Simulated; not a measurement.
# Ionising polonium step by step, Po⁶³⁺ to Po⁸³⁺

One table from this session's results is given with a row withheld; the runs are named, their logs left out.

Method: scalar-relativistic Kohn-Sham, PBE, spin-unpolarised, spherical densities, point nucleus. Code: a radial shooting solver on a logarithmic mesh, Libxc functionals.

## The atom as given

```
element             : polonium (Z = 84)
charges             : 63 to 83
first configuration : [Ar] 3d3
last configuration  : 1s1
```

The outer shells:

Po⁶³⁺
```
[Ar] core
3d [↑ ][↑ ][↑ ][  ][  ]
```

Po⁸³⁺
```
1s [↑ ]
```

Set-up of the first run:

Input:

```text
Z 84
configuration [Ar] 3d3
relativity scalar-relativistic
functional pbe,pbe
spin unpolarised
nucleus point
c 137.035999084
```

Among the steps run: Po⁶³⁺, [Ar] 3d3.

One of the session's tables, all rows but one given; the rest of the session is left out.

It belongs to the step «Po⁶³⁺, [Ar] 3d3». Radial moments (bohr):

```
level      <r>  outermost maximum (interpolated)  90 % within  nodes
   1s  0.01552                           0.00947       0.0285      0
   2s  0.06496                            0.0551        0.101      1
   2p  0.05921                            0.0461       0.0965      0
   3s   0.1606                             0.151        0.234      2
   3p        ?                                 ?            ?      ?
   3d   0.1432                             0.121        0.219      0
```

**Question.** Estimate the row for 3p.

**Answer.** <r>: 0.1606; outermost maximum (interpolated): 0.150; 90 % within: 0.239; nodes: 1.

Limits of these values: Spin polarisation and multiplet splitting are left out, so open shells lie too high by an amount that depends on their filling.

Cost: 21 timed runs behind this took 0.02 to 0.07 s of wall time each (median 0.05 s), on one thread (processor not recorded).
